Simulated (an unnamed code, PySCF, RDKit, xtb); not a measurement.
# C2H7LiN2: a search for the lowest isomer

Only the formula C2H7LiN2 is given. Aim: find the structure of lowest free energy at 200 K, then its properties.

The funnel: GFN2-xTB relaxations, single points with a density functional, relaxations at PBE0-D3(BJ)/def2-SVP, harmonic vibrations, and a last energy at a higher level. All values are calculated.

4 further runs of the same task are left out: 4 set aside as unsound or not needed.

## (1) Possible bonding patterns

All bonding patterns within simple valence rules are listed by program: one Lewis structure each, at most two rings and one unusual centre or charged pair. O–O, O–halogen and N–halogen bonds and N–N–N chains are not drawn. That gives 30 candidates.

c009 [Li][N@H+]([NH-])CC; c027 [Li][CH2]N(C)N; c041 [Li][N+](C)(C)[NH-]; c119 [Li][N](N)CC; c133 [Li][CH2]C(N)N; c170 [Li][NH]CCN; c201 [Li][CH2]CNN; c253 [Li][N-][NH+](C)C; c261 [Li][NH][C@H](C)N; c343 [Li][N-][NH2+]CC; c365 [Li][NH2+][N-]CC; c369 [Li][N@H+](C)[N-]C; c411 [Li][C](C)(N)N; c424 [Li][CH2][N@H+](C)[NH-]; c472 [Li][CH2][N-][NH2+]C; c489 [Li][NH]N(C)C; c508 [Li][NH]NCC; c510 [Li][C@H](C)[NH2+][NH-]; c593 [Li][CH2]NNC; c599 [Li][N](C)NC; c644 [Li][CH2]C[NH2+][NH-]; c733 [Li][C@H](C)NN; c782 [Li][CH2]NCN; c784 [Li][CH2][NH2+][N-]C; c806 [Li][C@H](N)NC; c812 [Li][C@H](N)CN; c843 [Li][N](C)CN; c847 [Li][NH]CNC; c879 [Li][CH2]C[N-][NH3+]; c922 [Li][C@H](C)[N-][NH3+].

Candidates are built by distance geometry, with a force field where one applies, in up to four conformers (letters a to d). 2 starts with atoms placed at random are added, to find patterns that the rules miss.

## (2) First filter: tight binding

All 84 starts are relaxed the same way. One of them, c149 (atoms placed at random), in full:

Contents of start.xyz:

```xyz
12
c149
C     -0.706900    -1.429860    -1.393970
C     -0.025020    -0.215810    -0.315030
Li     1.292070     1.137170    -0.552130
N      0.230520    -1.246100    -2.412000
N     -1.266920     0.975460     0.278560
H      0.148450     0.036720    -2.730000
H      2.599150     0.401250    -0.280440
H     -1.223370     0.667290     1.184790
H      0.195120    -1.310730    -1.384600
H      1.552060    -0.292320    -1.746760
H      2.277220     0.500190     1.043220
H     -0.282160    -0.586160     0.689140
```

The run is started by

```
$ xtb start.xyz --gfn 2 --opt
```

What it wrote, shortened:

```text
* xtb version 6.7.1
[...]
          :  # basis functions                  27          :
[...]
          :  # electrons                        26          :
[...]
          :  Hamiltonian                  GFN2-xTB          :
[...]
          :  net charge                          0          :
          :  unpaired electrons                  0          :
[...]
   *** convergence criteria satisfied after 16 iterations ***
[...]
   *** GEOMETRY OPTIMIZATION CONVERGED AFTER 68 ITERATIONS ***
[...]
   *** convergence criteria satisfied after 3 iterations ***
[...]
         ::                     SUMMARY                     ::
         :::::::::::::::::::::::::::::::::::::::::::::::::::::
         :: total energy             -13.850332940336 Eh    ::
         :: gradient norm              0.000585389186 Eh/a0 ::
         :: HOMO-LUMO gap              1.744107120931 eV    ::
         ::.................................................::
         :: SCC energy               -14.067359348757 Eh    ::
         :: -> isotropic ES            0.036640417730 Eh    ::
         :: -> anisotropic ES          0.008108713310 Eh    ::
         :: -> anisotropic XC          0.016923478629 Eh    ::
         :: -> dispersion             -0.007123117843 Eh    ::
         :: repulsion energy           0.217026408421 Eh    ::
         :: add. restraining           0.000000000000 Eh    ::
         :: total charge               0.000000000000 e     ::
         :::::::::::::::::::::::::::::::::::::::::::::::::::::
[...]
        13        2.0000           -0.3437646              -9.3543 (HOMO)
        14                         -0.2796699              -7.6102 (LUMO)
[...]
          | TOTAL ENERGY              -13.850332940336 Eh   |
          | GRADIENT NORM               0.000585389186 Eh/α |
          | HOMO-LUMO GAP               1.744107120931 eV   |
           -------------------------------------------------
[...]
```

## (3) Distinct minima at GFN2-xTB

84 of the 84 relaxations converged; 8 ended on a minimum already found. 76 distinct structures remain, the lowest 22 here:

```csv
label,start,SMILES after,spin,energy (kcal/mol),note
c922a,drawn,[NH2][N]1[LiH][H][CH2][CH]1 ‡,singlet,0.0,bonds changed
c365a,drawn,[CH3][CH]1[LiH][N]1[NH2] ‡,singlet,0.9,bonds changed
c365b,drawn,[H]1[CH2][CH]2[N]3[NH2][LiH]123 ‡,singlet,2.5,bonds changed
c369a,drawn,[CH2][N]1[LiH]2[H][CH2][NH]21 ‡,singlet,3.5,bonds changed
c472a,drawn,[CH2][N]1[LiH][CH3][NH]1 ‡,singlet,4.1,bonds changed
c922b,drawn,[H]1[CH2][CH]2[N]3[NH2][LiH]123 ‡,singlet,4.8,bonds changed
c261a,drawn,[CH3][CH]1[NH][Li][NH2]1 ‡,singlet,4.9,bonds changed
c472c,drawn,[CH3][NH]1[LiH]2[CH2][N]21 ‡,singlet,5.1,bonds changed
c843a,drawn,[CH3][N]1[Li][NH2][CH2]1 ‡,singlet,9.4,bonds changed
c847a,drawn,[CH3][NH]1[Li][NH][CH2]1 ‡,singlet,10.0,bonds changed
c847b,drawn,[CH3][NH]1[Li][NH][CH2]1 ‡,singlet,10.1,bonds changed
c261b,drawn,[Li][NH][C@H](C)N,singlet,10.3,
c170b,drawn,[Li]1[NH][CH2][CH2][NH2]1 ‡,singlet,11.3,bonds changed
c843b,drawn,[Li][N](C)CN,singlet,14.7,
c847c,drawn,[Li][NH]CNC,singlet,16.2,
c843c,drawn,[Li][N](C)CN,singlet,17.9,
c424b,drawn,[CH3][N]12[CH2][LiH]1[NH]2 ‡,singlet,18.1,bonds changed
c784b,drawn,[CH2][NH]1[LiH][N]1[CH3] ‡,singlet,18.7,bonds changed
c922c,drawn,[CH3][CH][N][Li][NH3] ‡,singlet,20.0,bonds changed
c170a,drawn,[Li][NH]CCN,singlet,20.6,
c041a,drawn,[CH3][N]1([CH3])[Li][NH]1 ‡,singlet,22.2,bonds changed
c170c,drawn,[Li][NH]CCN,singlet,22.3,
```

‡ marks the bonded skeleton alone, with all bonds drawn single: no Lewis structure was assigned that passes a check against the bond lengths.

## (4) Single points on the low minima

A choice of the minima (the low ones first, few conformers of a pattern, up to a cap) and the lowest that fell apart get a single point at r2SCAN-D4/def2-SVP on the tight-binding geometry, and one at HF/STO-3G for comparison. The lowest singlets are also tried as triplets at the same geometry (label ending in t). Within 30 kcal/mol but not screened, among others: c424b, c784b, c922c, c170a, c041a, c170c, c489a, c133a, c369b, c365c and 9 more. The first, c922a:

Contents of input.yaml:

```yaml
crystal:
  periodic: [false, false, false]
  atoms:
    - symbol: C
      position_ang: [-0.676780, -0.240822, 0.966530]
    - symbol: C
      position_ang: [-0.528992, -1.674743, 1.304988]
    - symbol: Li
      position_ang: [-2.458914, -0.888657, 2.315241]
    - symbol: N
      position_ang: [-1.107450, 0.572007, 1.831985]
    - symbol: N
      position_ang: [-1.167342, 1.893840, 1.598593]
    - symbol: H
      position_ang: [-0.380888, 0.082180, -0.037406]
    - symbol: H
      position_ang: [0.463230, -2.031466, 1.036955]
    - symbol: H
      position_ang: [-1.253528, -2.275635, 0.753395]
    - symbol: H
      position_ang: [-0.677706, -1.820957, 2.371005]
    - symbol: H
      position_ang: [-1.152261, 2.190415, 0.622988]
    - symbol: H
      position_ang: [-3.763899, -0.830889, 2.826176]
    - symbol: H
      position_ang: [-1.861690, 2.349007, 2.170237]
basis:
  gaussian:
    orbitals: def2-SVP
hamiltonian:
  xc: r2scan
  dispersion: d4
scf:
  lower_state_search: "off"
```

The run is started by

```
$ dft run input.yaml --threads 2 --pin off --max-ram 4350MiB --events-out events.jsonl --progress --plain --runs-dir runs
```

What it wrote, shortened:

```text
Warning: RAYON_NUM_THREADS=2 ignored (pool sized by the plan → 2); use --threads N
Functional definition: r2SCAN
  name "r2SCAN"
[...]
1202 factors; their error is unknown
[...]
mean field -5363.39980303 eV, -197.1013073184 hartree, gradient 5.6e-6 eV, S^2 0.000000; 0 other end points of the search recorded, 0 dependent functions left out
reference -5363.39983498 eV, -197.1013084926 hartree; 18, 18 occupied and 82, 82 virtual orbitals, 1202 factors
Total energy: -5363.44819998 eV, -197.1030858733 hartree
Checks for a lower state left out: stability, starts, cluster_reference, orbital_swaps, neighbouring_geometries, increment
```

Run time: 4.5 s. Hardware: 2 threads of AMD EPYC (Zen 3), shared host.

Relative energies in kcal/mol, each column from its lowest structure that stays in one piece:

```csv
label,SMILES,spin,GFN2-xTB,HF/STO-3G,r2SCAN-D4/def2-SVP
c170b,[Li]1[NH][CH2][CH2][NH2]1 ‡,singlet,11.3,0.0,0.0
c261a,[CH3][CH]1[NH][Li][NH2]1 ‡,singlet,4.9,13.3,1.5
c843a,[CH3][N]1[Li][NH2][CH2]1 ‡,singlet,9.4,5.6,5.5
c847a,[CH3][NH]1[Li][NH][CH2]1 ‡,singlet,10.0,9.6,8.9
c261b,[Li][NH][C@H](C)N,singlet,10.3,26.8,10.8
c847b,[CH3][NH]1[Li][NH][CH2]1 ‡,singlet,10.1,18.3,11.4
c843b,[Li][N](C)CN,singlet,14.7,28.2,18.0
c847c,[Li][NH]CNC,singlet,16.2,37.6,20.0
c843c,[Li][N](C)CN,singlet,17.9,36.3,22.3
c365a,[CH3][CH]1[LiH][N]1[NH2] ‡,singlet,0.9,60.8,55.0
c922a,[NH2][N]1[LiH][H][CH2][CH]1 ‡,singlet,0.0,62.6,56.5
c365b,[H]1[CH2][CH]2[N]3[NH2][LiH]123 ‡,singlet,2.5,61.2,60.1
c170bt,[Li]1[NH][CH2][CH2][NH2]1 ‡,triplet,–,–,63.1
c843at,[CH3][N]1[Li][NH2][CH2]1 ‡,triplet,–,–,63.3
c472a,[CH2][N]1[LiH][CH3][NH]1 ‡,singlet,4.1,66.8,63.6
c922b,[H]1[CH2][CH]2[N]3[NH2][LiH]123 ‡,singlet,4.8,75.8,64.6
c369a,[CH2][N]1[LiH]2[H][CH2][NH]21 ‡,singlet,3.5,64.9,66.3
c472c,[CH3][NH]1[LiH]2[CH2][N]21 ‡,singlet,5.1,69.6,68.8
c261at,[CH3][CH]1[NH][Li][NH2]1 ‡,triplet,–,–,72.2
c013,[H][H].[LiH]1[NH][C]12[CH2][NH]2 ‡,singlet,34.0,126.6,91.8
```

‡ marks the bonded skeleton alone, with all bonds drawn single: no Lewis structure was assigned that passes a check against the bond lengths.

Measured from c170b, GFN2-xTB misplaces c472c by 75 kcal/mol against r2SCAN-D4/def2-SVP, so minima dropped on its energies alone could hide the lowest isomer.

## (5) Relaxing the best candidates

6 candidates are relaxed at PBE0-D3(BJ)/def2-SVP (chosen among the lowest in one piece). The first, c170b:

Contents of input.yaml:

```yaml
basis:
  gaussian: {orbitals: def2-SVP}
crystal:
  periodic: [false, false, false]
  atoms:
    - symbol: C
      position_ang: [2.063607, -1.619445, -0.515347]
    - symbol: C
      position_ang: [1.926486, -1.852756, 0.989144]
    - symbol: Li
      position_ang: [-0.400140, -1.678162, 0.021874]
    - symbol: N
      position_ang: [0.813538, -1.827695, -1.189141]
    - symbol: N
      position_ang: [0.860876, -1.018731, 1.546782]
    - symbol: H
      position_ang: [1.006076, -1.849723, -2.181809]
    - symbol: H
      position_ang: [2.852930, -2.311534, -0.872201]
    - symbol: H
      position_ang: [2.472022, -0.590913, -0.655700]
    - symbol: H
      position_ang: [1.653860, -2.899369, 1.152005]
    - symbol: H
      position_ang: [2.895666, -1.658587, 1.476229]
    - symbol: H
      position_ang: [0.815973, -1.160449, 2.551450]
    - symbol: H
      position_ang: [1.121200, -0.046656, 1.399052]
hamiltonian: {xc: {name: PBE0}, dispersion: d3bj}
scf: {lower_state_search: off}
relax: {f_tol: 0.003}
```

The run is started by

```
$ dft run input.yaml --threads 2 --pin off --max-ram 4350MiB --events-out events.jsonl --progress --plain --runs-dir runs
```

What it wrote, shortened:

```text
Warning: RAYON_NUM_THREADS=2 ignored (pool sized by the plan → 2); use --threads N
[...]
Functional definition: PBE0
  name "PBE0"
[...]
1182 factors; integrals over basis functions are off by at most 6.0e-4 eV
[...]
mean field -5362.58943703 eV, -197.0715269172 hartree, gradient 3.4e-6 eV, S^2 0.000000; 0 other end points of the search recorded, 0 dependent functions left out
[...]
Atom 8 at     1.734146    -2.907991     1.157361 Å, force     0.000583     0.000103    -0.000408 eV/Å
Atom 9 at     2.919816    -1.608473     1.481288 Å, force    -0.000224    -0.000282    -0.000009 eV/Å
Atom 10 at     0.746919    -1.222184     2.517852 Å, force     0.000180    -0.000962     0.000886 eV/Å
Atom 11 at     1.066607    -0.063296     1.423929 Å, force     0.000061    -0.000091    -0.000314 eV/Å
Dipole moment:    -0.419841     0.253275     0.740469 e Å
Checks for a lower state left out: stability, starts, cluster_reference, orbital_swaps, neighbouring_geometries, increment
```

It took 58 s on 2 threads of AMD EPYC (Zen 3), shared host.

Energy change by step (eV): 0.0000, -0.0617, -0.0761, -0.0781, -0.0786, -0.0787, -0.0787, -0.0787.

After the run. Bond lengths: C1–C2 1.525 Å, C1–N4 1.428 Å, Li3–N4 1.766 Å, C2–N5 1.478 Å, Li3–N5 2.026 Å, N4–H6 1.016 Å, C1–H7 1.116 Å, C1–H8 1.129 Å, C2–H9 1.103 Å, C2–H10 1.107 Å, N5–H11 1.019 Å, N5–H12 1.023 Å. Some angles: C1–C2–N5 110.3°, C2–C1–N4 110.1°, C1–N4–Li3 109.1°, N4–Li3–N5 93.9°, C2–N5–Li3 95.5°, C1–C2–H9 108.6°, C1–C2–H10 111.0°, N5–C2–H9 107.0°, N5–C2–H10 111.8°, C2–C1–H7 105.4°.

## (6) Ranking at PBE0-D3(BJ)/def2-SVP

```csv
label,spin,r2SCAN-D4/def2-SVP (kcal/mol),"PBE0-D3(BJ)/def2-SVP, relaxed (kcal/mol)",time,note
c261b,singlet,10.8,0.0,3.5 min,same minimum as c261a
c261a,singlet,1.5,0.0,3.6 min,
c170b,singlet,0.0,2.3,58 s,
c843a,singlet,5.5,7.4,1.9 min,
c847a,singlet,8.9,11.4,73 s,
c847b,singlet,11.4,11.4,98 s,same minimum as c847a
```

c261b: Bond lengths: C1–C2 1.529 Å, C1–N4 1.418 Å, Li3–N4 1.755 Å, C1–N5 1.504 Å, Li3–N5 2.001 Å, N4–H6 1.015 Å, C1–H7 1.126 Å, C2–H8 1.104 Å, C2–H9 1.101 Å, C2–H10 1.104 Å, N5–H11 1.019 Å, N5–H12 1.022 Å. Some angles: C2–C1–N4 115.3°, C2–C1–N5 110.6°, N4–C1–N5 105.4°, C1–N4–Li3 94.3°, N4–Li3–N5 76.2°, C1–N5–Li3 82.4°, C1–C2–H8 112.6°, C1–C2–H9 110.1°, C1–C2–H10 109.3°, C2–C1–H7 106.0°.

c261a: Bond lengths: C1–C2 1.530 Å, C1–N4 1.418 Å, Li3–N4 1.755 Å, C1–N5 1.504 Å, Li3–N5 2.001 Å, N4–H6 1.015 Å, C1–H7 1.126 Å, C2–H8 1.104 Å, C2–H9 1.104 Å, C2–H10 1.101 Å, N5–H11 1.019 Å, N5–H12 1.022 Å. Some angles: C2–C1–N4 115.3°, C2–C1–N5 110.6°, N4–C1–N5 105.4°, C1–N4–Li3 94.4°, N4–Li3–N5 76.2°, C1–N5–Li3 82.4°, C1–C2–H8 112.6°, C1–C2–H9 109.3°, C1–C2–H10 110.1°, C2–C1–H7 106.0°.

c170b: Bond lengths: C1–C2 1.525 Å, C1–N4 1.428 Å, Li3–N4 1.766 Å, C2–N5 1.478 Å, Li3–N5 2.026 Å, N4–H6 1.016 Å, C1–H7 1.116 Å, C1–H8 1.129 Å, C2–H9 1.103 Å, C2–H10 1.107 Å, N5–H11 1.019 Å, N5–H12 1.023 Å. Some angles: C1–C2–N5 110.3°, C2–C1–N4 110.1°, C1–N4–Li3 109.1°, N4–Li3–N5 93.9°, C2–N5–Li3 95.5°, C1–C2–H9 108.6°, C1–C2–H10 111.0°, N5–C2–H9 107.0°, N5–C2–H10 111.8°, C2–C1–H7 105.4°.

c843a: Bond lengths: C1–N4 1.418 Å, C2–N4 1.411 Å, Li3–N4 1.765 Å, C2–N5 1.495 Å, Li3–N5 2.000 Å, C1–H6 1.103 Å, C1–H7 1.120 Å, C1–H8 1.120 Å, C2–H9 1.125 Å, C2–H10 1.125 Å, N5–H11 1.018 Å, N5–H12 1.018 Å. Some angles: C1–N4–C2 112.1°, C1–N4–Li3 154.6°, C2–N4–Li3 93.4°, N4–C2–N5 107.8°, N4–Li3–N5 76.9°, C2–N5–Li3 82.0°, N4–C1–H6 111.2°, N4–C1–H7 113.8°, N4–C1–H8 113.8°, N4–C2–H9 114.3°.

## (7) Are they minima? Harmonic frequencies

The lowest few in one piece go on as finalists (c847a drops out). Harmonic vibrations at PBE0-D3(BJ)/def2-SVP test each finalist and give the zero-point energy and the thermal terms. The first, c261a:

Contents of input.yaml:

```yaml
crystal:
  periodic: [false, false, false]
  atoms:
    - {symbol: C, position_ang: [0.135983, -0.493989, 0.909875]}
    - {symbol: C, position_ang: [0.217314, 0.430032, -0.306254]}
    - {symbol: Li, position_ang: [0.821124, -0.534475, 3.145520]}
    - {symbol: N, position_ang: [1.380349, -0.820206, 1.506650]}
    - {symbol: N, position_ang: [-0.676884, 0.141486, 2.003973]}
    - {symbol: H, position_ang: [2.051448, -1.108981, 0.802097]}
    - {symbol: H, position_ang: [-0.488279, -1.374306, 0.589497]}
    - {symbol: H, position_ang: [-0.777796, 0.687929, -0.709946]}
    - {symbol: H, position_ang: [0.752909, 1.353972, -0.027894]}
    - {symbol: H, position_ang: [0.791839, -0.053663, -1.111822]}
    - {symbol: H, position_ang: [-1.664592, -0.087337, 1.902999]}
    - {symbol: H, position_ang: [-0.614195, 1.156967, 1.912317]}
basis:
  gaussian: {orbitals: def2-SVP}
phonons: {}
hamiltonian: {xc: {name: PBE0}, dispersion: d3bj}
scf: {lower_state_search: "off"}
total_charge: 0
```

The run is started by

```
$ dft run input.yaml --threads 2 --pin off --max-ram 4350MiB --events-out events.jsonl --progress --plain --runs-dir runs
```

What it wrote, shortened:

```text
Warning: RAYON_NUM_THREADS=2 ignored (pool sized by the plan → 2); use --threads N
[... 2 set-up lines as earlier in the session ...]
[...]
1185 factors; integrals over basis functions are off by at most 4.2e-4 eV
[...]
mean field -5362.76876579 eV, -197.0781171277 hartree, gradient 4.5e-6 eV, S^2 0.000000; 0 other end points of the search recorded, 0 dependent functions left out
[...]
Atom 11 at    -0.614195     1.156967     1.912317 Å, force    -0.000134    -0.000207    -0.000002 eV/Å
Dipole moment:    -0.376469     0.211177     0.546016 e Å
Vibrations: 119.55 282.90 356.33 397.98 444.15 485.66 500.79 586.03 805.16 834.20 943.36 953.06 997.09 1045.95 1190.40 1211.72 1272.32 1352.34 1363.06 1393.64 1448.74 1463.00 1598.94 2786.36 3023.47 3120.25 3141.20 3515.13 3603.22 3619.01 cm⁻¹, zero-point energy 2.718663 eV
Checks for a lower state left out: stability, starts, cluster_reference, orbital_swaps, neighbouring_geometries, increment
```

Run time: 7.4 min. Hardware: 2 threads of AMD EPYC (Zen 3), shared host.

## (8) Thermal terms of the finalists

At 200 K and 1 atm, ideal gas, rigid rotor and harmonic oscillator:

```csv
label,SMILES,spin,point group,lowest mode (cm⁻¹),zero-point (kcal/mol),G − E (kcal/mol)
c261a,[CH3][CH]1[NH][Li][NH2]1 ‡,singlet,C1,120,62.7,51.6
c170b,[Li]1[NH][CH2][CH2][NH2]1 ‡,singlet,C1,183,63.5,52.5
c843a,[CH3][N]1[Li][NH2][CH2]1 ‡,singlet,Cs,72,62.4,51.3
```

Chiral structures get −RT ln 2 for their mirror image.

‡ marks the bonded skeleton alone, with all bonds drawn single: no Lewis structure was assigned that passes a check against the bond lengths.

## (9) The final energy

Single points at CCSD(T)/def2-SVP + MP2/def2-TZVPP - MP2/def2-SVP on the refined geometries decide the order.

c261a, CCSD(T)/def2-SVP:

Edit input.yaml of step 7 so:

```diff
@@ -1 +1,4 @@
+basis:
+  gaussian:
+    orbitals: def2-SVP
 crystal:
@@ -15,7 +18,5 @@
     - {symbol: H, position_ang: [-0.614195, 1.156967, 1.912317]}
-basis:
-  gaussian: {orbitals: def2-SVP}
-phonons: {}
-hamiltonian: {xc: {name: PBE0}, dispersion: d3bj}
-scf: {lower_state_search: "off"}
 total_charge: 0
+correlation:
+  method: ccsd_t
+  frozen_orbitals: {C: 1, "N": 1, Li: 0, H: 0}
```

The run is started by

```
$ dft run input.yaml --threads 2 --pin off --max-ram 4350MiB --events-out events.jsonl --progress --plain --runs-dir runs
```

What it wrote, shortened:

```text
Warning: RAYON_NUM_THREADS=2 ignored (pool sized by the plan → 2); use --threads N
Functional definition: HF
  name "HF"
[...]
1075 factors; integrals over basis functions are off by at most 1.3e-3 eV
[...]
mean field -5333.90790009 eV, -196.0174998757 hartree, gradient 1.2e-6 eV, S^2 0.000000; 0 other end points of the search recorded, 0 dependent functions left out
4 core orbitals not correlated: weight in the atoms' cores, before any rotation towards them, 1.000 or more for the frozen orbitals, at most 0.000 for the correlated occupied ones
reference -5333.90790009 eV, -196.0174998757 hartree; 14, 14 occupied and 82, 82 virtual orbitals, 1075 factors
second order -17.66132803 eV of doubles, -0.00000000 eV of singles
cycle   1  -18.28910030 eV  change   -6.3e-1 eV  update   9.2e-2
[...]
cycle  10  -18.83335835 eV  change    1.7e-5 eV  update   3.4e-5
perturbative correction -0.55823493 eV, -0.0205147553 hartree
Total energy: -5353.29949337 eV, -196.7301277847 hartree
```

Run time: 32 s. Hardware: 2 threads of AMD EPYC (Zen 3), shared host; peak memory 0.48 GiB.

## (10) c261a at MP2/def2-TZVPP

Edit input.yaml of step 9 so:

```diff
@@ -1,4 +1 @@
-basis:
-  gaussian:
-    orbitals: def2-SVP
 crystal:
@@ -9,3 +6,3 @@
     - {symbol: Li, position_ang: [0.821124, -0.534475, 3.145520]}
-    - {symbol: N, position_ang: [1.380349, -0.820206, 1.506650]}
+    - {symbol: "N", position_ang: [1.380349, -0.820206, 1.506650]}
     - {symbol: N, position_ang: [-0.676884, 0.141486, 2.003973]}
@@ -18,5 +15,7 @@
     - {symbol: H, position_ang: [-0.614195, 1.156967, 1.912317]}
-total_charge: 0
+basis:
+  gaussian:
+    orbitals: def2-TZVPP
 correlation:
-  method: ccsd_t
+  method: mp2
   frozen_orbitals: {C: 1, "N": 1, Li: 0, H: 0}
```

The run is started by

```
$ dft run input.yaml --threads 2 --pin off --max-ram 4350MiB --events-out events.jsonl --progress --plain --runs-dir runs
```

What it wrote, shortened:

```text
Warning: RAYON_NUM_THREADS=2 ignored (pool sized by the plan → 2); use --threads N
[... 2 set-up lines as earlier in the session ...]
[...]
1451 factors; integrals over basis functions are off by at most 1.2e-3 eV
[...]
mean field -5339.92306523 eV, -196.2385531175 hartree, gradient 1.6e-6 eV, S^2 0.000000; 0 other end points of the search recorded, 0 dependent functions left out
4 core orbitals not correlated: weight in the atoms' cores, before any rotation towards them, 1.000 or more for the frozen orbitals, at most 0.000 for the correlated occupied ones
reference -5339.92306523 eV, -196.2385531175 hartree; 14, 14 occupied and 223, 223 virtual orbitals, 1451 factors
second order -22.65730262 eV of doubles, -0.00000000 eV of singles
Total energy: -5362.58036786 eV, -197.0711936311 hartree
```

It took 22 s on 2 threads of AMD EPYC (Zen 3), shared host; peak memory 0.59 GiB.

(Continued in part 2 of 2.)
